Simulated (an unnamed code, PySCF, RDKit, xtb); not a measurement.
# Solving CH6BClGe, step by step, part 2 of 2

Only the formula CH6BClGe is given. Aim: find the structure of lowest free energy at 298.15 K, then its properties.

xtb, the unnamed code and PySCF; isolated molecules. The steps go on from the part before.

## (12) c682a at CCSD(T)/def2-SVP

The input, input.yaml:

```yaml
crystal:
  periodic: [false, false, false]
  atoms:
    - {symbol: C, position_ang: [-1.109794, -0.818631, -0.538539]}
    - {symbol: B, position_ang: [0.278464, -0.715159, 0.171184]}
    - {symbol: Cl, position_ang: [1.723482, -1.378487, -0.616201]}
    - {symbol: Ge, position_ang: [0.559405, 0.186124, 2.031819]}
    - {symbol: H, position_ang: [-1.859282, -1.245720, 0.143113]}
    - {symbol: H, position_ang: [-1.107792, -1.392038, -1.470945]}
    - {symbol: H, position_ang: [-1.473519, 0.197721, -0.757441]}
    - {symbol: H, position_ang: [1.041328, -0.858357, 3.069655]}
    - {symbol: H, position_ang: [-0.738301, 0.828368, 2.584024]}
    - {symbol: H, position_ang: [1.643110, 1.289433, 1.961021]}
basis:
  gaussian:
    orbitals: def2-SVP
correlation:
  method: ccsd_t
  frozen_orbitals: {C: 1, Cl: 5, H: 0, B: 1, Ge: 9}
```

The run is started by

```sh
$ dft run input.yaml --threads 1 --pin off --max-ram 2610MiB --events-out events.jsonl --progress --plain --runs-dir runs
```

Standard output, cut to the lines that bear on the results:

```text
Warning: RAYON_NUM_THREADS=1 ignored (pool sized by the plan → 1); use --threads N
Functional definition: HF
  name "HF"
[...]
1075 factors; integrals over basis functions are off by at most 1.2e-3 eV
[...]
mean field -70762.97162331 eV, -2600.4912422918 hartree, gradient 9.6e-7 eV, S^2 0.000000; 0 other end points of the search recorded, 0 dependent functions left out
16 core orbitals not correlated: weight in the atoms' cores, before any rotation towards them, 1.000 or more for the frozen orbitals, at most 0.000 for the correlated occupied ones
reference -70762.97162331 eV, -2600.4912422918 hartree; 17, 17 occupied and 75, 75 virtual orbitals, 1075 factors
second order -16.24387744 eV of doubles, -0.00000000 eV of singles
cycle   1  -16.92371992 eV  change   -6.8e-1 eV  update   9.7e-2
[...]
cycle   9  -17.51398892 eV  change   -4.0e-6 eV  update   1.6e-5
perturbative correction -0.49612503 eV, -0.0182322586 hartree
Total energy: -70780.98173726 eV, -2601.1531017718 hartree
```

Wall time 20 s (1 thread of Arm Neoverse V1, shared host).

## (13) Putting it together

Energies in kcal/mol from c896a; G adds the thermal terms to the CCSD(T)/def2-SVP + MP2/def2-TZVPP - MP2/def2-SVP energy. The columns left of the relaxed level are at the tight-binding geometries.

```csv
label,SMILES,spin,GFN2-xTB,HF/STO-3G,r2SCAN-D4/def2-SVP,B3LYP/6-31G*,HF/def2-SVP,MP2/def2-SVP,CCSD(T)/def2-SVP + MP2/def2-TZVPP - MP2/def2-SVP,G,share at equilibrium,T1
c896a,ClB[CH2][GeH3],singlet,0.0,0.0,0.0,0.0,0.0,0.0,0.0,0.0,85.7 %,0.011
c682a,C[B](Cl)[GeH3],singlet,3.6,3.1,0.9,1.4,3.2,3.3,2.8,1.1,14.3 %,0.012
c474b,B[CH2][GeH2][Cl],singlet,-6.9,-2.8,8.1,6.4,5.7,10.7,6.9,7.6,< 0.1 %,0.010
c076,C[BH][GeH2][Cl],singlet,-4.4,0.8,7.8,6.0,6.8,13.3,9.3,9.6,< 0.1 %,0.010
```

Lowest found: c896a, `ClB[CH2][GeH3]`, a singlet of point group C1. Bond lengths: C1–B2 1.540 Å, B2–Cl3 1.775 Å, C1–Ge4 2.005 Å, C1–H5 1.096 Å, B2–H6 1.193 Å, C1–H7 1.094 Å, Ge4–H8 1.547 Å, Ge4–H9 1.546 Å, Ge4–H10 1.544 Å. Some angles: C1–B2–Cl3 121.3°, B2–C1–Ge4 108.4°, C1–B2–H6 123.1°, Cl3–B2–H6 115.5°, B2–C1–H5 112.5°, B2–C1–H7 115.0°, Ge4–C1–H5 104.3°, Ge4–C1–H7 105.6°, C1–Ge4–H8 107.9°, C1–Ge4–H9 110.4°.

```xyz
10

C     0.3576    0.8740    0.1269
B    -1.0511    1.1113    0.7016
Cl   -2.5009    0.5329   -0.1436
Ge    1.0902   -0.8127    0.9260
H     1.0707    1.6490    0.4291
H    -1.2462    1.6445    1.7506
H     0.3956    0.7265   -0.9567
H     2.5357   -0.9946    0.4074
H     1.1125   -0.7140    2.4683
H     0.2306   -2.0224    0.5002
```

## (14) Density, orbitals and dipole (PBE0/def2-TZVPD)

The input, input.yaml:

```yaml
crystal:
  periodic: [false, false, false]
  atoms:
    - {symbol: C, position_ang: [0.357604, 0.874008, 0.126941]}
    - {symbol: B, position_ang: [-1.051050, 1.111342, 0.701621]}
    - {symbol: Cl, position_ang: [-2.500899, 0.532901, -0.143607]}
    - {symbol: Ge, position_ang: [1.090167, -0.812661, 0.926047]}
    - {symbol: H, position_ang: [1.070661, 1.648985, 0.429055]}
    - {symbol: H, position_ang: [-1.246199, 1.644478, 1.750600]}
    - {symbol: H, position_ang: [0.395599, 0.726488, -0.956662]}
    - {symbol: H, position_ang: [2.535738, -0.994618, 0.407401]}
    - {symbol: H, position_ang: [1.112490, -0.714017, 2.468268]}
    - {symbol: H, position_ang: [0.230606, -2.022361, 0.500183]}
basis:
  gaussian: {orbitals: def2-TZVPD}
hamiltonian: {xc: {name: PBE0}}
output: {forces: true, orbitals: {seedname: orbitals}}
```

The run is started by

```sh
$ dft run input.yaml --threads 1 --pin off --max-ram 2610MiB --events-out events.jsonl --progress --plain --runs-dir runs
```

Standard output, cut to the lines that bear on the results:

```text
Warning: RAYON_NUM_THREADS=1 ignored (pool sized by the plan → 1); use --threads N
Functional definition: PBE0
  name "PBE0"
[...]
1379 factors; their error is unknown
[...]
mean field -70840.39783400 eV, -2603.3366030532 hartree, gradient 1.7e-5 eV, S^2 0.000000; 0 other end points of the search recorded, 0 dependent functions left out
[...]
reference -70840.39788014 eV, -2603.3366047490 hartree; 33, 33 occupied and 195, 195 virtual orbitals, 1379 factors
[...]
Atom 5 at    -1.246199     1.644478     1.750600 Å, force    -0.006997     0.001597     0.019332 eV/Å
Atom 6 at     0.395599     0.726488    -0.956662 Å, force    -0.020631    -0.007807     0.091946 eV/Å
Atom 7 at     2.535738    -0.994618     0.407401 Å, force    -0.148825     0.032295     0.044461 eV/Å
Atom 8 at     1.112490    -0.714017     2.468268 Å, force    -0.012448     0.008228    -0.148643 eV/Å
Atom 9 at     0.230606    -2.022361     0.500183 Å, force     0.066854     0.126266     0.030313 eV/Å
Dipole moment:     0.354093     0.043020     0.011779 e Å
```

Run time: 20 s. Hardware: 1 thread of Arm Neoverse V1, shared host; peak memory 0.64 GiB.

## (15) Frequencies after a tight-binding relaxation (GFN2-xTB)

The input, start.xyz:

```xyz
10
c896a
C      0.357604     0.874008     0.126941
B     -1.051050     1.111342     0.701621
Cl    -2.500899     0.532901    -0.143607
Ge     1.090167    -0.812661     0.926047
H      1.070661     1.648985     0.429055
H     -1.246199     1.644478     1.750600
H      0.395599     0.726488    -0.956662
H      2.535738    -0.994618     0.407401
H      1.112490    -0.714017     2.468268
H      0.230606    -2.022361     0.500183
```

The run is started by

```sh
$ xtb start.xyz --gfn 2 --ohess tight
```

Standard output, cut to the lines that bear on the results:

```text
[...]
         ::                     SUMMARY                     ::
         :::::::::::::::::::::::::::::::::::::::::::::::::::::
         :: total energy             -12.926997266631 Eh    ::
         :: gradient norm              0.000233607722 Eh/a0 ::
         :: HOMO-LUMO gap              4.198410162960 eV    ::
         ::.................................................::
         :: SCC energy               -13.019940713295 Eh    ::
         :: -> isotropic ES            0.026030387421 Eh    ::
         :: -> anisotropic ES          0.001357610094 Eh    ::
         :: -> anisotropic XC          0.001675784794 Eh    ::
         :: -> dispersion             -0.005938286459 Eh    ::
         :: repulsion energy           0.092943446663 Eh    ::
         :: add. restraining           0.000000000000 Eh    ::
         :: total charge              -0.000000000000 e     ::
         :::::::::::::::::::::::::::::::::::::::::::::::::::::
[...]
          | TOTAL ENERGY              -12.926997266702 Eh   |
          | TOTAL ENTHALPY            -12.857554265165 Eh   |
          | TOTAL FREE ENERGY         -12.896948951802 Eh   |
          | GRADIENT NORM               0.000231714979 Eh/α |
[...]
```

## (16) Electronic excitations (TD-PBE0/def2-SVPD)

An in-house driver calls PySCF's response routines at TD-PBE0/def2-SVPD; it has no typed input.

Standard output:

```text
coarse grid: 38928 points
cycle   1  E = -2602.8214549479  dE = -5.387e-01  |g| = 4.579e-01  |ddm| = 3.427e+00
cycle   2  E = -2602.8130355084  dE =  8.419e-03  |g| = 5.138e-01  |ddm| = 8.836e-01
cycle   3  E = -2602.8570252408  dE = -4.399e-02  |g| = 2.796e-02  |ddm| = 4.948e-01
cycle   4  E = -2602.8571760387  dE = -1.508e-04  |g| = 1.834e-02  |ddm| = 6.729e-02
cycle   5  E = -2602.8572707238  dE = -9.469e-05  |g| = 2.861e-03  |ddm| = 2.348e-02
cycle   6  E = -2602.8572729167  dE = -2.193e-06  |g| = 6.813e-04  |ddm| = 4.735e-03
final grid: 79432 points
cycle   7  E = -2602.8572636704  dE = -1.672e-08  |g| = 7.063e-04  |ddm| = 4.139e-03
cycle   8  E = -2602.8572636099  dE =  6.049e-08  |g| = 8.322e-04  |ddm| = 1.974e-03
cycle   9  E = -2602.8572638284  dE = -2.185e-07  |g| = 9.198e-05  |ddm| = 1.092e-03
cycle  10  E = -2602.8572638308  dE = -2.371e-09  |g| = 6.792e-06  |ddm| = 1.214e-04
cycle  11  E = -2602.8572638308  dE =  3.638e-12  |g| = 2.592e-06  |ddm| = 1.170e-05
converged SCF energy = -2602.8572638308

Static polarisability (au): isotropic 74.025, principal 63.939 67.766 90.371

Singlet excitations
state   eV       nm        f      main configurations
  1   5.3947    229.8   0.01123   H->L 0.96
  2   6.6055    187.7   0.25142   H-1->L 0.93
  3   6.9720    177.8   0.00423   H-2->L 0.66, H-3->L 0.27
  4   7.0955    174.7   0.03905   H-3->L 0.67, H-2->L 0.27
  5   7.4066    167.4   0.01430   H-5->L 0.73, H-4->L 0.18
  6   7.5370    164.5   0.02719   H-4->L 0.70, H-5->L 0.18
  7   7.6503    162.1   0.04389   H->L+1 0.92
  8   7.9734    155.5   0.02732   H->L+2 0.88

Triplet excitations (Tamm-Dancoff, eV): 4.9843 5.8154 6.3911
```

The roots found:

```csv
excited state,energy (eV),strength
1,5.395,0.0112
2,6.606,0.2514
3,6.972,0.0042
4,7.096,0.0391
5,7.407,0.0143
6,7.537,0.0272
7,7.650,0.0439
8,7.973,0.0273
```

## (17) NMR shieldings (GIAO PBE0/pcSseg-1)

An in-house driver calls PySCF's response routines at GIAO PBE0/pcSseg-1; it has no typed input.

Standard output:

```text
coarse grid: 38928 points
cycle   1  E = -2602.9893582485  dE = -5.809e-01  |g| = 8.857e-01  |ddm| = 2.792e+00
cycle   2  E = -2602.9694131587  dE =  1.995e-02  |g| = 8.943e-01  |ddm| = 8.990e-01
cycle   3  E = -2603.0505670693  dE = -8.115e-02  |g| = 7.806e-02  |ddm| = 5.567e-01
cycle   4  E = -2603.0514019964  dE = -8.349e-04  |g| = 2.496e-02  |ddm| = 7.761e-02
cycle   5  E = -2603.0515693579  dE = -1.674e-04  |g| = 3.729e-03  |ddm| = 2.761e-02
cycle   6  E = -2603.0515726246  dE = -3.267e-06  |g| = 1.041e-03  |ddm| = 4.976e-03
final grid: 79432 points
cycle   7  E = -2603.0515845864  dE = -5.435e-08  |g| = 1.019e-03  |ddm| = 2.239e-03
cycle   8  E = -2603.0515845381  dE =  4.823e-08  |g| = 1.156e-03  |ddm| = 1.978e-03
cycle   9  E = -2603.0515848422  dE = -3.040e-07  |g| = 1.327e-04  |ddm| = 1.039e-03
cycle  10  E = -2603.0515848463  dE = -4.129e-09  |g| = 1.938e-05  |ddm| = 1.525e-04
cycle  11  E = -2603.0515848464  dE = -6.276e-11  |g| = 2.016e-06  |ddm| = 1.420e-05
converged SCF energy = -2603.0515848464

GIAO shielding tensors (ppm)
atom      isotropic    diamagn.    paramagn.     s11        s22        s33       span
  0 C      164.862     255.145     -90.283    133.080    172.360    189.147     56.066
  1 B       28.844     189.282    -160.439    -40.942     22.346    105.127    146.069
  2 Cl     668.166    1148.229    -480.063    331.346    667.470   1005.682    674.336
  3 Ge    1557.616    2756.314   -1198.698   1475.759   1547.492   1649.596    173.838
  4 H       29.726      30.137      -0.411     25.267     27.301     36.610     11.343
  5 H       24.679      27.787      -3.108     22.705     24.663     26.669      3.964
  6 H       29.967      32.037      -2.071     25.826     28.234     35.840     10.013
  7 H       27.005      28.006      -1.001     21.056     21.896     38.062     17.006
  8 H       27.149      28.106      -0.956     21.092     22.459     37.896     16.804
  9 H       27.309      28.583      -1.274     20.776     23.455     37.696     16.920
```

Isotropic shieldings, averaged over atoms that the bond graph makes equivalent (absolute, not shifts):

```csv
atoms,shielding (ppm)
C1,164.9
B2,28.8
Cl3,668.2
Ge4,1557.6
"H5, H7",29.85
H6,24.68
"H8, H9, H10",27.15
```

## (18) The cation at the same geometry (PBE0/def2-TZVPD)

input.yaml, as its differences from that of step 14:

```diff
@@ -14,4 +14,9 @@
 basis:
-  gaussian: {orbitals: def2-TZVPD}
-hamiltonian: {xc: {name: PBE0}}
-output: {forces: true, orbitals: {seedname: orbitals}}
+  gaussian:
+    orbitals: def2-TZVPD
+total_charge: 1
+magnetization:
+  spin_polarized: true
+  initial_magnetization: 1
+hamiltonian:
+  xc: {name: PBE0}
```

The run is started by

```sh
$ dft run input.yaml --threads 1 --pin off --max-ram 2610MiB --events-out events.jsonl --progress --plain --runs-dir runs
```

Standard output, cut to the lines that bear on the results:

```text
Warning: RAYON_NUM_THREADS=1 ignored (pool sized by the plan → 1); use --threads N
[... 2 set-up lines as earlier in the session ...]
[...]
1379 factors; their error is unknown
[...]
mean field -70829.98476427 eV, -2602.9539297987 hartree, gradient 2.7e-5 eV, S^2 0.757204; 7 other end points of the search recorded, 0 dependent functions left out
reference -70829.98480546 eV, -2602.9539313125 hartree; 33, 32 occupied and 195, 196 virtual orbitals, 1379 factors
Total energy: -70829.98480546 eV, -2602.9539313125 hartree
```

Wall time 60 s (1 thread of Arm Neoverse V1, shared host); peak memory 0.77 GiB.

Difference from the parent: 10.41 eV.

## (19) The anion at the same geometry (PBE0/def2-TZVPD)

The input, input.yaml:

```yaml
crystal:
  periodic: [false, false, false]
  atoms:
    - symbol: C
      position_ang: [0.357604, 0.874008, 0.126941]
    - symbol: B
      position_ang: [-1.051050, 1.111342, 0.701621]
    - symbol: Cl
      position_ang: [-2.500899, 0.532901, -0.143607]
    - symbol: Ge
      position_ang: [1.090167, -0.812661, 0.926047]
    - symbol: H
      position_ang: [1.070661, 1.648985, 0.429055]
    - symbol: H
      position_ang: [-1.246199, 1.644478, 1.750600]
    - symbol: H
      position_ang: [0.395599, 0.726488, -0.956662]
    - symbol: H
      position_ang: [2.535738, -0.994618, 0.407401]
    - symbol: H
      position_ang: [1.112490, -0.714017, 2.468268]
    - symbol: H
      position_ang: [0.230606, -2.022361, 0.500183]
basis:
  gaussian: {orbitals: def2-TZVPD}
total_charge: -1
magnetization: {spin_polarized: true, initial_magnetization: 1}
hamiltonian: {xc: {name: PBE0}}
scf: {lower_state_search: "off"}
```

The run is started by

```sh
$ dft run input.yaml --threads 1 --pin off --max-ram 2610MiB --events-out events.jsonl --progress --plain --runs-dir runs
```

Standard output, cut to the lines that bear on the results:

```text
Warning: RAYON_NUM_THREADS=1 ignored (pool sized by the plan → 1); use --threads N
[... 2 set-up lines as earlier in the session ...]
[...]
1379 factors; their error is unknown
[...]
mean field -70840.18928314 eV, -2603.3289389505 hartree, gradient 4.8e-6 eV, S^2 0.755793; 0 other end points of the search recorded, 0 dependent functions left out
reference -70840.18933420 eV, -2603.3289408271 hartree; 34, 33 occupied and 194, 195 virtual orbitals, 1379 factors
Total energy: -70840.18933420 eV, -2603.3289408271 hartree
Checks for a lower state left out: stability, starts, cluster_reference, orbital_swaps, neighbouring_geometries, increment
```

It took 19 s on 1 thread of Arm Neoverse V1, shared host; peak memory 0.67 GiB.

Parent less the species with the added electron: -0.21 eV. The extra electron isn't bound at this geometry, so the number measures the basis, not the molecule.

## (20) The triplet at the same geometry (PBE0/def2-TZVPD)

The input, input.yaml:

```yaml
crystal:
  periodic: [false, false, false]
  atoms:
    - {symbol: C, position_ang: [0.357604, 0.874008, 0.126941]}
    - {symbol: B, position_ang: [-1.051050, 1.111342, 0.701621]}
    - {symbol: Cl, position_ang: [-2.500899, 0.532901, -0.143607]}
    - {symbol: Ge, position_ang: [1.090167, -0.812661, 0.926047]}
    - {symbol: H, position_ang: [1.070661, 1.648985, 0.429055]}
    - {symbol: H, position_ang: [-1.246199, 1.644478, 1.750600]}
    - {symbol: H, position_ang: [0.395599, 0.726488, -0.956662]}
    - {symbol: H, position_ang: [2.535738, -0.994618, 0.407401]}
    - {symbol: H, position_ang: [1.112490, -0.714017, 2.468268]}
    - {symbol: H, position_ang: [0.230606, -2.022361, 0.500183]}
basis:
  gaussian:
    orbitals: def2-TZVPD
magnetization:
  spin_polarized: true
  initial_magnetization: 2
hamiltonian:
  xc: pbe0
```

The run is started by

```sh
$ dft run input.yaml --threads 1 --pin off --max-ram 2610MiB --events-out events.jsonl --progress --plain --runs-dir runs
```

Standard output, cut to the lines that bear on the results:

```text
Warning: RAYON_NUM_THREADS=1 ignored (pool sized by the plan → 1); use --threads N
[... 2 set-up lines as earlier in the session ...]
[...]
1379 factors; their error is unknown
[...]
mean field -70835.43098454 eV, -2603.1540747022 hartree, gradient 3.2e-5 eV, S^2 2.006826; 2 other end points of the search recorded, 0 dependent functions left out
reference -70835.43103751 eV, -2603.1540766488 hartree; 34, 32 occupied and 194, 196 virtual orbitals, 1379 factors
Total energy: -70835.43103751 eV, -2603.1540766488 hartree
```

Run time: 37 s. Hardware: 1 thread of Arm Neoverse V1, shared host; peak memory 0.77 GiB.

It lies 4.97 eV above the singlet.

## (21) Results

The summary covers parts 1 to 2.

```
                                               quantity                                                                     value
                                 lowest structure found                                               ClB[CH2][GeH3], singlet, C1
                                          next finalist                         C[B](Cl)[GeH3], singlet, 1.1 kcal/mol higher in G
              share at equilibrium, among the finalists                                                                    85.7 %
                                                 funnel  50 starts, 37 minima at GFN2-xTB, 16 screening runs, 6 relaxed, 4 ranked
harmonic wavenumbers, lowest and highest (B3LYP/6-31G*)                                                          58 and 3134 cm⁻¹
                    rotational constants, same geometry                                             0.3437, 0.03995, 0.03784 cm⁻¹
                        dipole moment (PBE0/def2-TZVPD)                                                                    1.71 D
                          HOMO energy (PBE0/def2-TZVPD)                                                                  -8.39 eV
                          LUMO energy (PBE0/def2-TZVPD)                                                                  -1.39 eV
                        HOMO–LUMO gap (PBE0/def2-TZVPD)                                                                   7.00 eV
                  lowest excitation (TD-PBE0/def2-SVPD)                                                       5.39 eV (f = 0.011)
           strongest of the states computed, same level                                                       6.61 eV (f = 0.251)
    lowest triplet excitation, same level, Tamm-Dancoff                                                                   4.98 eV
                             vertical ionisation energy                                                                  10.41 eV
                             vertical electron affinity                        -0.21 eV (unbound: the value depends on the basis)
                          vertical triplet less singlet                                                                  +4.97 eV
```

What this shows: `ClB[CH2][GeH3]` comes out lowest. Its margin of 1.1 kcal/mol is inside the likely error of CCSD(T)/def2-SVP + MP2/def2-TZVPP - MP2/def2-SVP with harmonic terms (about 1.5 kcal/mol), so the order of the first two is not settled. r2SCAN-D4/def2-SVP, B3LYP/6-31G*, HF/def2-SVP and MP2/def2-SVP already put its bonding pattern lowest among the structures in one piece; GFN2-xTB favours the singlet [BH3][CH3].[Cl][Ge] ‡ (c743, not a finalist); HF/STO-3G favours the singlet B[CH2][GeH2][Cl]. 3 minima inside the window were never screened. The search is not exhaustive (a finite list of starts, one conformer a finalist), so a lower isomer can't be ruled out. Patterns outside the rules of the enumeration were met only by chance.

‡ marks the bonded skeleton alone, with all bonds drawn single: no Lewis structure was assigned that passes a check against the bond lengths.
